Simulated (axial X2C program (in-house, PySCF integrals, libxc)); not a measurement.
**All-electron X2C curves of SeSc**

What are the state, bond length, wavenumber and bond energy of SeSc, and what does spin–orbit coupling change?

Computed with an in-house X2C program for linear molecules on PySCF integrals. Level: all-electron X2C, Se dyall-cv3z, Sc dyall-cv3z.

All values are calculated.

### 1 Input

Input file task.json:

```json
{"zs": [34, 21], "q": 0, "bas": ["dyall-cv3z", "dyall-cv3z"], "levels": ["PBE0", "HF", "r2SCAN"], "cc": true, "r0": 2.23, "thr": -1.0, "nmax": 90, "npts": 10, "nst": 2, "ntry": 6}
```

Keys: zs atomic numbers; q charge; bas basis sets; levels methods (HF also brings MP2); cc coupled cluster on or off; r0 starting distance in Å; thr threshold in hartree for freezing inner shells (an s shell follows its p shell); nmax most natural virtual spinors; npts points asked for on the curve; nst determinants followed; ntry starts of the search.

Started as:

```bash
python so2c.py task.json out
```

Spin-free means the one-electron spin-free X2C Hamiltonian; two-component (2c) means X2C with spin–orbit coupling and atomic mean-field two-electron Coulomb and Gaunt terms. Basis: Se dyall-cv3z contracted to [8s9p6d4f1g], Sc dyall-cv3z contracted to [10s11p7d5f2g]; Gaussian nuclei, density fitting. Masses: Se 79.917 u, Sc 44.956 u.

Notation: σ, π±, δ± give the projection m of an orbital's angular momentum (0, ±1, ±2), α and β its spin, Λ and M_S the sums; ω is the projection of a spinor's total angular momentum and Ω the sum. Logs are in hartree.

The results follow Hamiltonian by Hamiltonian and level by level.

### 2 Search for the lowest determinant

Determinants are compared with PBE0 at 2.230 Å.

Spin-free determinants:

```
ΔE (eV)             state                                   open shells
   0.00  M_S = 1/2, Λ = 0                      beyond closed shells: σα
   0.91  M_S = 1/2, Λ = 2                     beyond closed shells: δ+α
   1.14  M_S = 1/2, Λ = 1                     beyond closed shells: π+α
   2.19  M_S = 1/2, Λ = 1           beyond closed shells: π+α, π+β, π-α
   2.35  M_S = 3/2, Λ = 1  beyond closed shells: σα, π+α, π-α, π-β, δ+α
   2.35  M_S = 3/2, Λ = 3  beyond closed shells: σα, π+α, π+β, π-α, δ+α
   2.41  M_S = 1/2, Λ = 1  beyond closed shells: σα, π+β, π-α, π-β, δ+α
```

Two-component determinants:

| ΔE (eV) | state | open shells |
| --- | --- | --- |
| 0.00 | Ω = 1/2 | excess of +ω over −ω: ω = 1/2 |
| 0.90 | Ω = 3/2 | excess of +ω over −ω: ω = 3/2 |
| 0.91 | Ω = 5/2 | excess of +ω over −ω: ω = 5/2 |
| 2.10 | Ω = 3/2 | excess of +ω over −ω: ω = 3/2 |
| 2.26 | Ω = 9/2 | excess of +ω over −ω: ω = 1/2, ω = 3/2, ω = 5/2 |
| 2.29 | Ω = 5/2 | excess of +ω over −ω: ω = -1/2, 2 × ω = 3/2 |
| 2.32 | Ω = 3/2 | excess of +ω over −ω: ω = 1/2, ω = -3/2, ω = 5/2 |

### 3 PBE0, spin-free

State followed: M_S = 1/2, Λ = 0 (beyond closed shells: σα). The scan is laid around 2.258 Å, a first estimate of the minimum, and this SCF restarts from the orbitals of the search.

The SCF at the reference distance of 2.258 Å:

```text
spin-free X2C-1e  PBE0
basis functions 233  fitting functions 1275  grid points 5799
iter        total energy     max residual
   1      -3191.379915944     6.20e+00
   2      -3193.241678366     2.64e+00
   3      -3193.718362449     6.96e-01
   4      -3193.759044184     3.99e-01
   5      -3193.775917018     1.93e-01
   6      -3193.782334083     4.67e-02
   7      -3193.783455150     2.35e-02
   8      -3193.783698991     6.53e-03
   9      -3193.783732425     3.13e-03
  10      -3193.783741131     8.17e-04
  11      -3193.783745649     7.05e-04
  12      -3193.783748517     4.25e-04
  13      -3193.783749639     4.39e-04
  14      -3193.783749917     1.48e-04
  15      -3193.783749983     8.36e-05
  16      -3193.783749999     4.98e-05
  17      -3193.783750005     2.75e-05
  18      -3193.783750006     1.11e-05
converged
one-electron -4762.23577469  Coulomb 1528.62639276  exact exchange -31.29786367  xc functional -96.20711939  nuclear repulsion 167.33061497
```

Along the bond, energies from the lowest point:

```
R (Å)  E (eV)  μ (D)  HOMO (eV)  LUMO (eV)  iterations
1.964  1.2249   4.59      -4.79      -2.34          38
2.055  0.5092   4.95      -4.91      -2.45          38
2.123  0.2001   5.24      -5.00      -2.53          35
2.190  0.0411   5.53      -5.09      -2.60          34
2.258  0.0000   5.83      -5.18      -2.68          18
2.337  0.0657   6.19      -5.27      -2.76          33
2.416  0.2221   6.56      -5.37      -2.84          54
2.518  0.5140   7.05      -5.48      -2.93          32
2.642  0.9534   7.64      -5.57      -3.03          45
2.822  1.6501   8.43      -5.25      -3.14          43
```

Dipoles are positive if Sc is the positive end.

Outer orbitals at the reference distance:

```tsv
symmetry	occupied	ε (eV)	atomic character
σβ	yes	-17.25	68% Se s, 10% Sc p, 10% Sc d
σα	yes	-17.19	68% Se s, 10% Sc d, 10% Sc p
σα	yes	-7.00	65% Se p, 18% Sc d, 10% Sc s
σβ	yes	-6.89	69% Se p, 14% Sc d, 10% Sc s
π-β	yes	-6.35	64% Se p, 24% Sc d, 6% Sc p
π+β	yes	-6.35	64% Se p, 24% Sc d, 6% Sc p
π-α	yes	-6.34	62% Se p, 26% Sc d, 7% Sc p
π+α	yes	-6.34	62% Se p, 26% Sc d, 7% Sc p
σα	yes	-5.18	61% Sc s, 26% Sc d, 9% Sc p
σβ	no	-2.68	68% Sc s, 15% Sc p, 13% Sc d
δ+α	no	-2.23	99% Sc d
δ-α	no	-2.23	99% Sc d
π+α	no	-2.06	51% Sc d, 42% Sc p, 5% Se p
```

PBE0 fields in the half plane through the axis: z from -2.4 to 4.5 Å across, distance from the axis 0.15 to 2.25 Å upwards; Se lies at z = 0 and Sc at z = 2.258 Å; the ELF is damped to zero where the density is low.

log10 density (e/bohr³). Ten even steps from '0' (-4.40 ) to '9' (1.42 ):
```
000112222222222222222111
001122333333333333222211
012233344443333333332221
112334444444444443333222
122344555555444444433322
123345566655555665543322
123445677765556776543322
223455689866567897654322
```

ELF. Ten even steps from '0' (0.00 ) to '9' (0.89 ):
```
000001122332223568898630
000123345554333568999962
001245667776532245799985
002467888888621112347886
013678988888610121112577
025789853478514885201256
136898325238438989610136
136897282817468679930135
```

Re = 2.252 Å, ωe = 438 cm⁻¹, ωexe = 0.96 cm⁻¹, Be = 0.1156 cm⁻¹, De = 4.38 eV, μ = 5.80 D.

### 4 HF, spin-free

The SCF at the reference distance of 2.258 Å:

```text
spin-free X2C-1e  HF
basis functions 233  fitting functions 1275  grid points 5799
iter        total energy     max residual
   1      -3191.470221614     2.26e-01
   2      -3191.502389263     2.07e-02
   3      -3191.508972180     5.04e-02
   4      -3191.510631504     3.47e-03
   5      -3191.510925373     4.77e-03
   6      -3191.511115562     4.02e-03
   7      -3191.511190374     8.95e-04
   8      -3191.511264482     1.91e-03
   9      -3191.511301728     1.84e-03
  10      -3191.511329480     8.68e-04
  11      -3191.511356482     7.51e-04
  12      -3191.511378329     1.28e-03
  13      -3191.511388394     7.44e-04
  14      -3191.511391240     1.36e-04
  15      -3191.511391791     9.40e-05
  16      -3191.511392022     1.03e-04
  17      -3191.511392107     3.45e-05
  18      -3191.511392143     1.89e-05
  19      -3191.511392163     3.10e-05
  20      -3191.511392176     1.98e-05
  21      -3191.511392181     6.59e-06
  22      -3191.511392183     3.65e-06
  23      -3191.511392183     2.32e-06
converged
one-electron -4760.56945921  Coulomb 1526.98484403  exact exchange -125.25739197  xc functional 0.00000000  nuclear repulsion 167.33061497
```

No constants are quoted: the solution changes its character somewhere along the scan, so the fit is set aside.

### 5 r2SCAN, spin-free

Output at 2.258 Å:

```text
spin-free X2C-1e  r2SCAN
basis functions 233  fitting functions 1275  grid points 5799
iter        total energy     max residual
   1      -3194.202705346     1.21e-01
   2      -3194.203456386     1.51e-02
   3      -3194.205129152     4.14e-02
   4      -3194.205597438     8.41e-03
   5      -3194.205682396     3.47e-03
   6      -3194.205689645     2.01e-03
   7      -3194.205691337     3.04e-04
   8      -3194.205691570     3.95e-04
   9      -3194.205691686     8.45e-05
  10      -3194.205691700     7.44e-05
  11      -3194.205691705     6.67e-06
converged
one-electron -4762.39438121  Coulomb 1528.80502169  exact exchange 0.00000000  xc functional -127.94694715  nuclear repulsion 167.33061497
```

Re = 2.260 Å, ωe = 429 cm⁻¹, ωexe = 0.971 cm⁻¹, Be = 0.1147 cm⁻¹, De = 4.92 eV, μ = 5.51 D.

### 6 MP2 and beyond, spin-free

Correlated methods: 9 electrons correlated (frozen shells, counted by type: Se 3 s, 2 p, 1 d; Sc 3 s, 2 p), 317 virtual spinors in MP2, 90 natural virtuals in coupled cluster.

Output of the correlated part at 2.258 Å:

```text
correlated 9  virtual 317  natural virtual 90  E(MP2) -0.212165521  MP2 remainder -0.006125830
iter   CCSD correlation   residual
   1     -0.202513354   1.92e-01
   2     -0.211297214   1.29e-01
   3     -0.214377474   3.48e-02
   4     -0.214617730   1.47e-02
   5     -0.214732539   6.88e-03
   6     -0.214748167   3.54e-03
   7     -0.214762699   1.89e-03
   8     -0.214781847   1.05e-03
   9     -0.214767379   5.69e-04
  10     -0.214774278   2.54e-04
  11     -0.214770581   1.25e-04
  12     -0.214771080   5.12e-05
  13     -0.214770988   2.25e-05
  14     -0.214770905   9.98e-06
  15     -0.214770976   4.48e-06
  16     -0.214770935   2.18e-06
  17     -0.214770938   1.06e-06
(T) -0.019659907  T1 0.0579  D1 0.0978  max T2 0.051
```

T1 in the output is the amplitude norm over the root of the electron number; divide by √2 for the Lee–Taylor value.

MP2: No constants are quoted: the reference changes its character somewhere along the scan, so the fit is set aside.

CCSD: No constants are quoted: the reference changes its character somewhere along the scan, so the fit is set aside.

CCSD(T): No constants are quoted: the reference changes its character somewhere along the scan, so the fit is set aside.

### 7 A higher determinant, spin-free

State: M_S = 1/2, Λ = 2 (beyond closed shells: δ+α).

Output at the reference distance:

```text
spin-free X2C-1e  PBE0
basis functions 233  fitting functions 1275  grid points 5799
iter        total energy     max residual
   1      -3191.380156533     5.68e+00
   2      -3193.240413077     2.46e+00
   3      -3193.689120107     4.86e-01
   4      -3193.731344534     2.76e-01
   5      -3193.742033897     1.22e-01
   6      -3193.749457293     5.26e-02
   7      -3193.751495366     2.35e-02
   8      -3193.751775992     8.33e-03
   9      -3193.751814499     2.59e-03
  10      -3193.751820340     7.46e-04
  11      -3193.751821820     4.75e-04
  12      -3193.751822224     1.74e-04
  13      -3193.751822431     1.20e-04
  14      -3193.751822463     9.05e-05
  15      -3193.751822474     2.42e-05
  16      -3193.751822479     2.43e-05
  17      -3193.751822482     2.03e-05
  18      -3193.751822483     7.21e-06
converged
one-electron -4764.93542009  Coulomb 1531.48133347  exact exchange -31.33138017  xc functional -96.29697066  nuclear repulsion 167.33061497
```

```
R (Å)  E above the lowest PBE0 point (eV)
1.964                               2.503
2.055                               1.663
2.123                               1.258
2.190                               1.003
2.258                               0.869
2.337                               0.830
2.416                               0.886
2.518                               1.060
2.642                               1.370
```

Re = 2.326 Å, ωe = 388 cm⁻¹, ωexe = 0.917 cm⁻¹, Be = 0.1083 cm⁻¹, μ = 9.01 D. Te = 0.83 eV.

### 8 The spin-free curves together

Energy (eV) of the followed determinant, spin-free, from each level's lowest point:

```
R (Å)   PBE0  HF (jumps)  MP2 (its reference jumps)  CCSD (its reference jumps)  CCSD(T) (its reference jumps)  r2SCAN
1.964  1.225       1.598                      1.560                         n/a                            n/a   1.269
2.055  0.509       0.728                      0.713                       0.699                          0.767   0.541
2.123  0.200       0.327                      0.324                       0.315                          0.364   0.222
2.190  0.041       0.095                      0.097                       0.092                          0.123   0.052
2.258  0.000       0.000                      0.000                       0.000                          0.009   0.000
2.337  0.066       0.024                      0.013                       0.019                          0.000   0.052
2.416  0.222       0.160                      0.131                       0.141                          0.093   0.194
2.518  0.514       0.201                      1.290                       0.480                          0.611   0.467
2.642  0.953       0.339                      1.661                         n/a                            n/a   0.883
2.822  1.650       0.596                      2.112                         n/a                            n/a   1.536
```

[end of part 1 of 2]

Timing: 13 timed runs behind this (inputs of 2 atoms) needed 7.5 to 29 s of wall time each (median 14 s), on one thread of AMD EPYC 9B45 (Zen 5). The hosts were shared with other jobs.
